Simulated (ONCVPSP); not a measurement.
**An ONCV potential for oxygen, from input to tests**

Aim: build the potential from the settings below, then test how well it stands in for the atom: other configurations, scattering, ghost states and the plane-wave cutoff that it needs.

Program: ONCVPSP 4.0.1.1 (patched build). Reference atom: LDA (Perdew-Wang 92), scalar-relativistic, spherical and spin-unpolarised. All values are calculated.

**1. Settings**

Typed settings, in words:

```
element                 : oxygen (O, Z = 8)
type                    : optimised norm-conserving Vanderbilt (ONCV)
frozen core             : [He]
valence charge          : 6
reference configuration : 2s2 2p4
partial waves           : 2s: rc 0.60 bohr, ncon 4, nbas 7, qcut 13 1/bohr, 2 projectors, debl 0.8 Ha; 2p: rc 1.10 bohr, ncon 4, nbas 8, qcut 10.9 1/bohr, 1 projector; d scattering state at 0.03 Ha: rc 1.00 bohr, ncon 5, nbas 9, qcut 9.8 1/bohr, 1 projector
local potential         : polynomial inside 0.60 bohr (lpopt 5, dvloc0 0 Ha)
core correction         : not asked for
```

The outer shells as boxes (Hund's rule for the drawing; the calculation is spin-unpolarised):

```
[He] core
2s [↑↓]
2p [↑↓][↑ ][↑ ]
```

An earlier all-electron run gives the scale for the radii.

All-electron outer shells of the reference configuration (LDA (PZ), scalar-relativistic, ld1.x):

| shell | level (eV) | outermost node (bohr) | outermost maximum (bohr) |
| --- | --- | --- | --- |
| 1s | -510.89 | – | 0.13 |
| 2s | -23.75 | 0.28 | 0.88 |
| 2p | -9.20 | – | 0.82 |

**2. Generating the potential**

Contents of O.dat:

```
# ATOM AND REFERENCE CONFIGURATION
# atsym  z   nc   nv     iexc    psfile
  O 8.00    1    2  -001012      upf
#
#   n    l    f
    1    0    2.00
    2    0    2.00
    2    1    4.00
#
# PSEUDOPOTENTIAL AND OPTIMIZATION
# lmax
    2
#
#   l,   rc,      ep,       ncon, nbas, qcut
    0    0.60    0.00    4    7   13.00
    1    1.10    0.00    4    8   10.90
    2    1.00    0.03    5    9    9.80
#
# LOCAL POTENTIAL
# lloc, lpopt,  rc(5),   dvloc0
    4    5    0.60    0.00
#
# VANDERBILT-KLEINMAN-BYLANDER PROJECTORs
# l, nproj, debl
    0    2    0.80
    1    1    2.70
    2    1    0.50
#
# MODEL CORE CHARGE
# icmod, fcfact, rcfact
    0    0.00    0.00
#
# LOG DERIVATIVE ANALYSIS
# epsh1, epsh2, depsh
   -2.00    5.00    0.02
#
# OUTPUT GRID
# rlmax, drl
    6.00    0.01
#
# TEST CONFIGURATIONS
# ncnf
    4
# nvcnf
#   n    l    f
    2
    2    0    2.00
    2    1    3.00
#
    2
    2    0    2.00
    2    1    2.00
#
    2
    2    0    2.00
    2    1    1.00
#
    2
    2    0    1.00
    2    1    5.00
#
```

The run is started by

```sh
$ oncvpsp.x < O.dat > O.out
```

The output, O.out (without the consistency checks and plot data):

```text
ONCVPSP  (Optimized Norm-Conservinng Vanderbilt PSeudopotential)
scalar-relativistic version 4.0.1.1, modified

#   n    l    f        energy (Ha)
    1    0    2.00    -1.8774045E+01
    2    0    2.00    -8.7292515E-01
    2    1    4.00    -3.3800406E-01

Reference configufation results
  iterations    24
  all-electron total energy (Ha)   -7.45263262D+01

Begin loop to  construct optimized pseudo wave functions
and semi-local pseudopoentials for all angular momenta

WARNING wellstate: negative energy specified for n= 3 l=  0
WARNING scattering state with energy  0.25000000
WARNING will be used for the first projector

   Wellstate for l =  0  n =  3
     eigenvalue =   0.2500
     asymptotic potential =   0.7500
     half-point radius =  4.9822

Calculating optimized projector #   1

 for l=   0

    Fraction of norm inside rc  0.112689
    Optimizing pswf for qcut=  12.99 a_B^-1,  ecut=  84.34 Ha
    Residual kinetic energy error=  1.99D-03 Ha

    Energy error per electron        Cutoff
         Ha          eV             Ha
         0.01000     0.27211       28.37
         0.00100     0.02721      157.11
         0.00010     0.00272      330.66
         0.00001     0.00027      479.36

Calculating optimized projector #   2

 for l=   0

    Fraction of norm inside rc  0.017551
    Optimizing pswf for qcut=  12.99 a_B^-1,  ecut=  84.34 Ha
    Residual kinetic energy error=  1.52D-04 Ha

    Energy error per electron        Cutoff
         Ha          eV             Ha
         0.01000     0.27211       16.23
         0.00100     0.02721       32.13
         0.00010     0.00272      161.17
         0.00001     0.00027      470.09

Calculating optimized projector #   1

 for l=   1

    Fraction of norm inside rc  0.498877
    Optimizing pswf for qcut=  10.89 a_B^-1,  ecut=  59.34 Ha
    Residual kinetic energy error=  1.59D-05 Ha

    Energy error per electron        Cutoff
         Ha          eV             Ha
         0.01000     0.27211       33.74
         0.00100     0.02721       44.54
         0.00010     0.00272       52.89
         0.00001     0.00027       72.45

   Wellstate for l =  2  n =  3
     eigenvalue =   0.0300
     asymptotic potential =   0.5300
     half-point radius = 63.1588

Calculating optimized projector #   1

 for l=   2

    Fraction of norm inside rc  0.000000
    Optimizing pswf for qcut=   9.82 a_B^-1,  ecut=  48.18 Ha
    Residual kinetic energy error=  1.33D-06 Ha

    Energy error per electron        Cutoff
         Ha          eV             Ha
         0.01000     0.27211        0.00
         0.00100     0.02721        0.04
         0.00010     0.00272        0.11
         0.00001     0.00027        0.57

Construct Vanderbilt / Kleinmman-Bylander projectors

B matrix Hermiticity error, ll=   0
   1   2    3.4607E-05

  Orthonormal projector coefficients -9.5709E+01  1.0774E+01

Pseudoatom total energy  -15.723680

Diagnostic tests using Vanderbilt-Kleinman-Bylander pseudopotentials
  1 or more projectors used as specified by nproj input data

   l    rcore       rmatch      e in        delta e   norm test  slope test

   0   0.6031116   0.6214234  -0.8729252   0.0000127   1.0000632   1.0000444
   0   0.6031116   0.6214234   0.2500000   0.0001162   1.0003041   1.0003041

   1   1.1035545   1.1370608  -0.3380041  -0.0000059   0.9999989   1.0000181

   2   1.0028271   1.0332751   0.0300000   0.0000390   1.0000017   1.0000017

 Testing for bound ghosts
   n   l    E NL Schr. Eq   E Basis Diag.   E Cutoff

       0                      -15.298549    509.62  WARNING - GHOST(-)
   1   0       -0.872912       -0.473040    509.62

   2   1       -0.338010       -0.312091    181.76

 Testing for highly-localized positive-energy ghosts
       l    <radius>/rc     E Basis Diag.   E Cutoff

Test configuration 0

   n   l     f        eae           eps        diff
   1   0  2.0000  -18.77404474
   2   0  2.0000   -0.87292515   -0.87291245    1.27D-05
   2   1  4.0000   -0.33800406   -0.33800991   -5.86D-06

    Total energies and differences
      AE_ref= -7.45263262D+01  AE_tst= -7.45263262D+01  dif=  0.00D+00
      PS_ref= -1.57236798D+01  PS_tst= -1.57236798D+01  dif=  3.55D-15
      PSP excitation error= -3.55D-15

Test configuration 1

   n   l     f        eae           eps        diff
   1   0  2.0000  -19.46682094
   2   0  2.0000   -1.44792827   -1.44820185   -2.74D-04
   2   1  3.0000   -0.90366975   -0.90310498    5.65D-04

    Total energies and differences
      AE_ref= -7.45263262D+01  AE_tst= -7.39168521D+01  dif=  6.09D-01
      PS_ref= -1.57236798D+01  PS_tst= -1.51143445D+01  dif=  6.09D-01
      PSP excitation error=  1.39D-04

Test configuration 2

   n   l     f        eae           eps        diff
   1   0  2.0000  -20.35414580
   2   0  2.0000   -2.13229951   -2.13164634    6.53D-04
   2   1  2.0000   -1.59331328   -1.58949823    3.82D-03

    Total energies and differences
      AE_ref= -7.45263262D+01  AE_tst= -7.26779270D+01  dif=  1.85D+00
      PS_ref= -1.57236798D+01  PS_tst= -1.38772067D+01  dif=  1.85D+00
      PSP excitation error=  1.93D-03

Test configuration 3

   n   l     f        eae           eps        diff
   1   0  2.0000  -21.42043782
   2   0  2.0000   -2.90719435   -2.90168990    5.50D-03
   2   1  1.0000   -2.39037665   -2.37641852    1.40D-02

    Total energies and differences
      AE_ref= -7.45263262D+01  AE_tst= -7.06945413D+01  dif=  3.83D+00
      PS_ref= -1.57236798D+01  PS_tst= -1.19018181D+01  dif=  3.82D+00
      PSP excitation error=  9.92D-03

Test configuration 4

   n   l     f        eae           eps        diff
   1   0  2.0000  -18.79640493
   2   0  1.0000   -0.88977606   -0.88883208    9.44D-04
   2   1  5.0000   -0.35267033   -0.35298072   -3.10D-04

    Total energies and differences
      AE_ref= -7.45263262D+01  AE_tst= -7.39903138D+01  dif=  5.36D-01
      PS_ref= -1.57236798D+01  PS_tst= -1.51882977D+01  dif=  5.35D-01
      PSP excitation error=  6.30D-04
```

Wall time 1.9 s (1 thread of Intel Xeon 6975P-C, shared host).

The projector energies used in the s channel were -0.873, 0.250 Ha; the program set a typed value aside.

Partial waves on a coarse radial grid (AE all-electron, PS pseudo):

```
r (bohr)   2p AE   2p PS
   0.055  0.0374  0.0175
   0.110  0.1211  0.0677
   0.165  0.2241  0.1458
   0.220  0.3307  0.2442
   0.275  0.4318  0.3536
   0.330  0.5230  0.4647
   0.385  0.6022  0.5690
   0.440  0.6687  0.6603
   0.495  0.7230  0.7345
   0.550  0.7656  0.7900
   0.605  0.7977  0.8280
   0.660  0.8205  0.8502
   0.715  0.8351  0.8600
   0.770  0.8426  0.8606
   0.825  0.8442  0.8552
   0.880  0.8407  0.8462
   0.935  0.8330  0.8351
   0.990  0.8220  0.8225
   1.045  0.8082  0.8082
   1.100  0.7922  0.7922
   1.155  0.7745  0.7745
   1.210  0.7555  0.7555
   1.265  0.7355  0.7355
   1.320  0.7148  0.7148
   1.375  0.6936  0.6936
   1.430  0.6722  0.6722
```

**3. Transferability, from the output's test configurations**

Energies count from the reference configuration 2s2 2p4; the error is all-electron less pseudo.

| valence configuration | charge | ΔE all-electron (eV) | error AE − PS (meV) |
| --- | --- | --- | --- |
| 2s2 2p3 | +1 | 16.585 | +3.8 |
| 2s2 2p2 | +2 | 50.298 | +53 |
| 2s2 2p1 | +3 | 104.268 | +270 |
| 2s1 2p5 | 0 | 14.586 | +17 |

**4. Does it scatter like the atom?**

Taken from the files of the generation run. The phase is arctan(r·R′/R) of the radial function R, unwrapped, with energies in Ha. A pole is an energy at which the radial function vanishes at the test radius. The pseudo phase is shifted by a multiple of π to meet the all-electron one at the reference energy. Levels narrower than the energy grid can be missing from the poles. The last column is the largest difference on the grid between −0.5 and +0.5 Ha.

| channel | radius (bohr) | reference (Ha) | poles AE | poles PS | window around the reference with phases within 0.05 rad (Ha) | largest difference near zero (rad) |
| --- | --- | --- | --- | --- | --- | --- |
| s | 0.61 | -0.87 | none | none | the whole range | 0.000 |
| p | 1.12 | -0.34 | 1.81 | 1.85 | below 4.4 | 0.001 |
| d | 1.01 | 0.03 | none | none | the whole range | 0.000 |

Phases (rad) along the scan:

```
E (Ha)    p AE    p PS    s AE    s PS
 -1.98   0.439   0.443   0.178   0.178
 -1.62   0.165   0.169   0.105   0.105
 -1.26  -0.181  -0.179   0.029   0.029
 -0.90  -0.539  -0.538  -0.048  -0.048
 -0.54  -0.836  -0.836  -0.126  -0.126
 -0.18  -1.054  -1.054  -0.204  -0.204
  0.18  -1.209  -1.209  -0.282  -0.282
  0.54  -1.324  -1.323  -0.357  -0.357
  0.90  -1.411  -1.409  -0.430  -0.430
  1.26  -1.482  -1.479  -0.500  -0.500
  1.62  -1.542  -1.537  -0.567  -0.567
  1.98  -1.595  -1.588  -0.629  -0.629
  2.34  -1.643  -1.635  -0.688  -0.688
  2.70  -1.691  -1.679  -0.743  -0.743
  3.06  -1.739  -1.723  -0.794  -0.794
  3.42  -1.790  -1.769  -0.842  -0.842
  3.78  -1.846  -1.818  -0.886  -0.886
  4.14  -1.912  -1.872  -0.927  -0.927
  4.50  -1.992  -1.936  -0.965  -0.965
  4.86  -2.095  -2.013  -1.001  -1.000
```

**5. Plane-wave cutoff and ghosts**

Read off the output, the cutoffs (Ha) at which the residual kinetic energy of the hardest occupied pseudo-wave falls to 1 and 0.1 mHa per electron: 157 Ha and 331 Ha.

The program's own ghost test: GHOST(-) flagged for s at -416.3 eV; no localised positive-energy state flagged.

Cutoff (Ha) at which the first wave of each channel reaches a given error (Ha per electron):

```
  error      s     p    d
1.0e-02   28.4  33.7  0.0
3.2e-03   72.8  39.5  0.0
1.0e-03  157.1  44.5  0.0
3.2e-04  292.8  48.9  0.1
1.0e-04  330.7  52.9  0.1
3.2e-05  362.6  56.8  0.3
1.0e-05  479.4  72.4  0.6
```

**6. Outcome**

```
                                                quantity                  value
  cutoffs for 1 and 0.1 mHa per electron, occupied waves      157 Ha and 331 Ha
                                            bound ghosts        s at -416.29 eV
                                          GHOST(+) flags     none at low energy
                            largest test error (AE − PS)  +270 meV, for 2s2 2p1
largest phase difference near zero energy, channels read              0.001 rad
                 projector energies reset by the program    s: -0.873, 0.250 Ha
```

It has a bound ghost (s), a state that the atom doesn't have, and that rules the file out. By total energies transferability is fair for so large an energy: the largest error is 270 meV on 104.3 eV, for 2s2 2p1. That test lies far up in energy; among those under 40 eV, nearer to bonding, the largest error is 17 meV. The potential is very hard: the looser tolerance needs 157 Ha. At the looser tolerance the 2s wave is the slowest; 2p needs 45 Ha. Near zero energy the phases of the channels with partial waves agree within 0.001 rad. All of this concerns the isolated atom, not yet a solid.
